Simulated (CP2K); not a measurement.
# C3H9B (BH2(nPr)) at GFN2-xTB

Aim: the energy change on altering one bond length of C3H9B (BH2(nPr)) at GFN2-xTB, from 2 runs. 

The results are computed with CP2K 2026.2.

2 further runs of the same task are left out: 2 that didn't finish.

## 1. The system as given

C3H9B has 13 atoms, charge 0, and is taken as a singlet. SMILES: `[H]B([H])CCC`. The coordinates come from a GFN2-xTB relaxation. This is one conformer, not always the lowest.

Bond lengths: B1–C4 1.573 Å, C4–C5 1.543 Å, C5–C6 1.524 Å, B1–H2 1.169 Å, B1–H3 1.170 Å, C4–H7 1.092 Å, C4–H8 1.092 Å, C5–H9 1.092 Å, C5–H10 1.092 Å, C6–H11 1.088 Å, C6–H12 1.088 Å, C6–H13 1.088 Å. Some angles: B1–C4–C5 108.8°, C4–C5–C6 111.6°, B1–C4–H7 112.4°, B1–C4–H8 113.2°, C5–C4–H7 107.3°, C5–C4–H8 107.6°, H2–B1–C4 120.7°, H3–B1–C4 119.9°, C4–C5–H9 109.3°, C4–C5–H10 109.4°.

## 2. The energy at GFN2-xTB

mol.inp reads:

```
&GLOBAL
  PROJECT mol
  RUN_TYPE ENERGY
  PRINT_LEVEL MEDIUM
&END GLOBAL
&FORCE_EVAL
  METHOD Quickstep
  &DFT
    CHARGE 0
    MULTIPLICITY 1
    ! Quickstep
    &QS
      METHOD XTB
      EPS_DEFAULT 1.0E-10
      &XTB
        GFN_TYPE TBLITE
        &TBLITE
          METHOD GFN2
        &END TBLITE
        CHECK_ATOMIC_CHARGES F
      &END XTB
    &END QS
    ! isolated system
    &POISSON
      PERIODIC NONE
      POISSON_SOLVER ANALYTIC
    &END POISSON
    ! SCF settings
    &SCF
      SCF_GUESS ATOMIC
      EPS_SCF 1.0E-06
      MAX_SCF 150
      ADDED_MOS 8
      &DIAGONALIZATION
        ALGORITHM STANDARD
      &END DIAGONALIZATION
      &MIXING
        METHOD DIRECT_P_MIXING
        ALPHA 0.4
      &END MIXING
      &SMEAR ON
        METHOD FERMI_DIRAC
        ELECTRONIC_TEMPERATURE [K] 300
      &END SMEAR
    &END SCF
    ! extra output
    &PRINT
      &MOMENTS
        PERIODIC F
        REFERENCE COM
        MAX_MOMENT 1
      &END MOMENTS
      &MO ON
        ENERGIES T
        OCCUPATION_NUMBERS T
        NDIGITS 6
        &EACH
          QS_SCF 0
        &END EACH
        ADD_LAST NUMERIC
      &END MO
      &HIRSHFELD OFF
      &END HIRSHFELD
    &END PRINT
  &END DFT
  &SUBSYS
    &CELL
      ABC [angstrom] 16 16.9 15
      PERIODIC NONE
    &END CELL
    &COORD
      B      8.822200     9.907340     8.417865
      H      9.991260     9.927380     8.438215
      H      8.234390    10.911650     8.297315
      C      8.041700     8.542860     8.476285
      C      7.722320     8.091480     7.035565
      C      6.954720     6.775080     7.016655
      H      7.091050     8.628550     9.007105
      H      8.609780     7.742870     8.954785
      H      8.654530     7.975890     6.478345
      H      7.132560     8.863370     6.536655
      H      6.008740     6.876170     7.544525
      H      6.746010     6.470800     5.992895
      H      7.532430     5.988350     7.497465
    &END COORD
  &END SUBSYS
&END FORCE_EVAL
```

Launch:

```bash
$ OMP_NUM_THREADS=1 cp2k.psmp -i mol.inp > mol.out 2>&1
```

Standard output:

```text
CP2K| version string:                                       CP2K version 2026.2
 CP2K| Input file name                                                   mol.inp

 GLOBAL| Basis set file name                                           BASIS_SET
 GLOBAL| Potential file name                                           POTENTIAL
 GLOBAL| Coordinate file name                                      __STD_INPUT__
 GLOBAL| Method name                                                        CP2K
 GLOBAL| Project name                                                        mol
 GLOBAL| Run type                                                         ENERGY
 GLOBAL| FFT library                                                       FFTW3
 GLOBAL| Diagonalization library                                       ScaLAPACK
 GLOBAL| Global print level                                               MEDIUM
 GLOBAL| Total number of message passing processes                             1
 GLOBAL| Number of threads for this process                                    1
 GLOBAL| CPU model name                                                  UNKNOWN

 CELL| Volume [angstrom^3]:                                          4056.000000
 CELL| Vector a [angstrom]:      16.000     0.000     0.000   |a| =    16.000000
 CELL| Vector b [angstrom]:       0.000    16.900     0.000   |b| =    16.900000
 CELL| Vector c [angstrom]:       0.000     0.000    15.000   |c| =    15.000000
 CELL| Angle (b,c), alpha [degree]:                                    90.000000
 CELL| Angle (a,c), beta  [degree]:                                    90.000000
 CELL| Angle (a,b), gamma [degree]:                                    90.000000
 CELL| Numerically orthorhombic:                                             YES
 CELL| Periodicity                                                          NONE

 GENERATE|  Preliminary Number of Bonds generated:                             0
 GENERATE|  Achieved consistency in connectivity generation.

                  #####   #####        #     #   #     #       #
                 #     # #     #      #    ##### #     #   # #####  ####
                 #     # #           #       #   ###   #       #   #    #
                 #     #  #####     #        #   #  #  #   #   #   ######
                 #   # #       #   #         #   #   # #   #   #   #
                 #    #  #     #  #          #   #  #  # # #   #    #   #
                  #### #  #####  #           #   ###   ##  #   #     ###

                                   GFN2-xTB
                                 Version 0.0

 xTB| Parameter file                                             xTB1_parameters
 xTB| Basis expansion STO-NG                                                   6
 xTB| Basis expansion STO-NG for Hydrogen                                      4
 xTB| Repulsive pair potential accuracy                               0.1000E-09
 xTB| Repulsive enhancement factor                                      0.000000
 xTB| Halogen interaction potential                                            T
 xTB| Halogen interaction potential cutoff radius                         20.000
 xTB| Nonbonded interactions                                                   F
 xTB| vdW potential type:                                              DFTD3(BJ)
 xTB| D3 Dispersion: Parameter                                         dftd3.dat
 xTB| Huckel constants ks kp kd                        1.850     2.250     2.000
 xTB| Huckel constants ksp k2sh                                  2.080     2.850
 xTB| Mataga-Nishimoto exponent                                            2.000
 xTB| Repulsion potential exponent                                         1.500
 xTB| Coordination number scaling kcn(s) kcn(p) kc     0.006    -0.003    -0.005
 xTB| Electronegativity scaling                                           -0.007
 xTB| Halogen potential scaling kxr kx2                          1.300     0.440
 xTB| SCC mixer:                                                       AUTO
 xTB| tblite accuracy:                                                 1.000E+00
 xTB| tblite SCC mixer damping:                                            0.400
 xTB| tblite SCC mixer iterations:                                           250
 xTB| tblite SCC mixer memory:                                               250
 xTB| tblite SCC mixer solver:                                         GVD
 xTB| tblite SCC mixer omega0:                                         1.000E-02
 xTB| tblite SCC mixer min weight:                                     1.000E+00
 xTB| tblite SCC mixer max weight:                                     1.000E+05
 xTB| tblite SCC mixer weight factor:                                  1.000E-02

 ATOMIC KIND INFORMATION

  1. Atomic kind: B                                     Number of atoms:       1

     Orbital Basis Set                                                 B _STO-4G

       Number of orbital shell sets:                                           2
       Number of orbital shells:                                               2
       Number of primitive Cartesian functions:                                8
       Number of Cartesian basis functions:                                    4
       Number of spherical basis functions:                                    4
       Norm type:                                                              3

     AE Potential information for                                          Boron
       Gaussian exponent of the core charge distribution:               2.974420
       Electronic configuration (s p d ...):                       2   1   0   0

  2. Atomic kind: H                                     Number of atoms:       9

     Orbital Basis Set                                                 H _STO-3G

       Number of orbital shell sets:                                           1
       Number of orbital shells:                                               1
       Number of primitive Cartesian functions:                                3
       Number of Cartesian basis functions:                                    1
       Number of spherical basis functions:                                    1
       Norm type:                                                              3

     AE Potential information for                                       Hydrogen
       Gaussian exponent of the core charge distribution:              12.500000
       Electronic configuration (s p d ...):                       1   0   0   0

  3. Atomic kind: C                                     Number of atoms:       3

     Orbital Basis Set                                                 C _STO-4G

       Number of orbital shell sets:                                           2
       Number of orbital shells:                                               2
       Number of primitive Cartesian functions:                                8
       Number of Cartesian basis functions:                                    4
       Number of spherical basis functions:                                    4
       Norm type:                                                              3

     AE Potential information for                                         Carbon
       Gaussian exponent of the core charge distribution:               3.373250
       Electronic configuration (s p d ...):                       2   2   0   0

 MOLECULE KIND INFORMATION

 All atoms are their own molecule, skipping detailed information

 TOTAL NUMBERS AND MAXIMUM NUMBERS

  Total number of            - Atomic kinds:                                   3
                             - Atoms:                                         13
                             - Shell sets:                                    17
                             - Shells:                                        17
                             - Primitive Cartesian functions:                 59
                             - Cartesian basis functions:                     25
                             - Spherical basis functions:                     25

  Maximum angular momentum of the orbital basis functions:                     1

 MODULE QUICKSTEP: ATOMIC COORDINATES IN ANGSTROM

   Atom Kind Element         X             Y             Z       Z(eff)     Mass
      1    1 B     5      8.822200      9.907340      8.417865   3.0000  10.8110
      2    2 H     1      9.991260      9.927380      8.438215   1.0000   1.0079
      3    2 H     1      8.234390     10.911650      8.297315   1.0000   1.0079
[... 9 lines of this table left out ...]
     13    2 H     1      7.532430      5.988350      7.497465   1.0000   1.0079

 SCF PARAMETERS         Density guess:                                    ATOMIC
                        --------------------------------------------------------
                        max_scf:                                             150
                        max_scf_history:                                       0
                        max_diis:                                              4
                        --------------------------------------------------------
                        eps_scf:                                        1.00E-06
                        eps_scf_history:                                0.00E+00
                        eps_diis:                                       1.00E-01
                        eps_eigval:                                     1.00E-05
                        --------------------------------------------------------
                        level_shift [a.u.]:                             0.000000
                        added MOs                                        13    0
                        --------------------------------------------------------
                        Mixing method:                           DIRECT_P_MIXING
                        --------------------------------------------------------
                        Smear method:                                FERMI_DIRAC
                        Electronic temperature [K]:                        300.0
                        Electronic temperature [a.u.]:                  9.50E-04
                        Accuracy threshold:                             1.00E-10
                        --------------------------------------------------------
                        No outer SCF

 PW_GRID| Information for grid number                                          1
 PW_GRID| Cutoff [a.u.]                                                      1.0
 PW_GRID| spherical cutoff:                                                   NO
 PW_GRID|   Bounds   1             -7       7                Points:          15
 PW_GRID|   Bounds   2             -7       7                Points:          15
 PW_GRID|   Bounds   3             -7       7                Points:          15
 PW_GRID| Volume element (a.u.^3)   8.110         Volume (a.u.^3)     27371.2451
 PW_GRID| Grid span                                                    FULLSPACE

 POISSON| Solver                                                        ANALYTIC
 POISSON| Periodicity                                                       NONE

 Extrapolation method: initial_guess

 Number of electrons:                                                         24
 Number of occupied orbitals:                                                 12
 Number of molecular orbitals:                                                25

 Number of orbital functions:                                                 25
 Number of independent orbital functions:                                     25

 SCF WAVEFUNCTION OPTIMIZATION

  Step     Update method      Time    Convergence         Total energy    Change
  ------------------------------------------------------------------------------
     1 TBLite/Diag 0.40E+00    0.0     0.72314705       -11.4981139225 -1.15E+01
     2 TBLite/Diag 0.40E+00    0.0     0.76086327       -12.0131583606 -5.15E-01
     3 TBLite/Diag 0.40E+00    0.0     0.21795620       -12.2101401382 -1.97E-01
     4 TBLite/Diag 0.40E+00    0.0     0.02440719       -12.2191211549 -8.98E-03
     5 TBLite/Diag 0.40E+00    0.0     0.03046940       -12.2248322232 -5.71E-03
     6 TBLite/Diag 0.40E+00    0.0     0.01186027       -12.2258843926 -1.05E-03
     7 TBLite/Diag 0.40E+00    0.0     0.00790291       -12.2261193310 -2.35E-04
     8 TBLite/Diag 0.40E+00    0.0     0.00156477       -12.2261209800 -1.65E-06
     9 TBLite/Diag 0.40E+00    0.0     0.00063553       -12.2261222268 -1.25E-06
    10 TBLite/Diag 0.40E+00    0.0     0.00003130       -12.2261222281 -1.31E-09
    11 TBLite/Diag 0.40E+00    0.0     0.00002283       -12.2261222276  4.35E-10
    12 TBLite/Diag 0.40E+00    0.0     0.00001209       -12.2261222283 -6.36E-10
    13 TBLite/Diag 0.40E+00    0.0     0.00000173       -12.2261222283 -1.48E-11
    14 TBLite/Diag 0.40E+00    0.0     0.00000045       -12.2261222283 -6.11E-13

  *** SCF run converged in    14 steps ***

  Core Hamiltonian energy:                                    -12.43261939496853
  Repulsive potential energy:                                   0.17995137437360
  Electrostatic energy:                                         0.03220944561586
  Self-consistent dispersion energy:                           -0.00566653447057
  Non-self consistent dispersion energy:                        0.00000288115291
  Correction for halogen bonding:                               0.00000000000000
  Electronic entropic energy:                                  -0.00000000000000
  Fermi energy:                                                -0.28708332697107

  Total energy:                                               -12.22612222829674
  Total energy (extrapolated to T->0):                        -12.22612222829674

 MULLIKEN POPULATION ANALYSIS

  # Atom   Element   Kind        Atomic population                    Net charge
       1     B          1                 2.751887                      0.248113
       2     H          2                 1.092802                     -0.092802
       3     H          2                 1.093485                     -0.093485
[... 9 lines of this table left out ...]
       6     C          3                 4.100266                     -0.100266
 # Total charge                          24.000000                      0.000000

 TB_DIPOLE| Dipole type                                             non-periodic
 TB_DIPOLE| Ref. Point [Bohr]      14.83002534      15.62215685      14.56237196
 TB_DIPOLE| Moment [a.u.]          -0.07725312      -0.11490820      -0.00644081
 TB_DIPOLE| Moment [Debye]         -0.19635784      -0.29206747      -0.01637090
 TB_DIPOLE| Derivative [a.u.]       0.00000000       0.00000000       0.00000000

 MO| EIGENVALUES AND OCCUPATION NUMBERS
 MO|
 MO|  Index      Eigenvalue [a.u.]        Eigenvalue [eV]             Occupation
 MO|      1              -0.614190             -16.712960               2.000000
 MO|      2              -0.580101             -15.785359               2.000000
 MO|      3              -0.552723             -15.040355               2.000000
[... 21 lines of this table left out ...]
 MO|     25               0.411565              11.199243               0.000000
 MO| Sum:                                                              24.000000
 MO| E(Fermi):           -0.287083 a.u.         -7.811935 eV
 MO| Band gap:            0.153605 a.u.          4.179799 eV

 ENERGY| Total FORCE_EVAL ( QS ) energy [hartree]            -12.226122228296738

 MEMORY| Estimated peak process memory [MiB]                                 140

 -------------------------------------------------------------------------------
 ----                             MULTIGRID INFO                            ----
 -------------------------------------------------------------------------------
 total grid count     :           380              cutoff [a.u.]            1.00

 -------------------------------------------------------------------------------
 -                                                                             -
 -                                T I M I N G                                  -
 -                                                                             -
 -------------------------------------------------------------------------------
 SUBROUTINE                       CALLS  ASD         SELF TIME        TOTAL TIME
                                MAXIMUM       AVERAGE  MAXIMUM  AVERAGE  MAXIMUM
 CP2K                                 1  1.0    0.004    0.004    0.061    0.061
 qs_energies                          1  2.0    0.000    0.000    0.051    0.051
 scf_env_do_scf                       1  3.0    0.000    0.000    0.046    0.046
 scf_env_do_scf_inner_loop           14  4.0    0.007    0.007    0.045    0.045
 qs_scf_new_mos                      14  5.0    0.000    0.000    0.026    0.026
 calculate_dm_sparse                 15  6.0    0.000    0.000    0.015    0.015
 cp_dbcsr_plus_fm_fm_t               15  7.0    0.000    0.000    0.014    0.014
 dbcsr_multiply_generic              15  8.0    0.001    0.001    0.011    0.011
 qs_ks_update_qs_env                 14  5.0    0.000    0.000    0.010    0.010
 rebuild_ks_matrix                   14  6.0    0.000    0.000    0.010    0.010
 build_tblite_ks_matrix              14  7.0    0.009    0.009    0.010    0.010
 copy_dbcsr_to_fm                    29  6.4    0.000    0.000    0.007    0.007
 dbcsr_complete_redistribute         59  8.2    0.003    0.003    0.005    0.005
 make_m2s                            30  9.0    0.000    0.000    0.005    0.005
 qs_init_subsys                       1  2.0    0.001    0.001    0.005    0.005
 -------------------------------------------------------------------------------

 -------------------------------------------------------------------------------
```

It took 0.47 s on 1 thread of Arm Neoverse N1, shared host; peak memory 0.14 GiB.

(Part 1 of 2 ends here.)
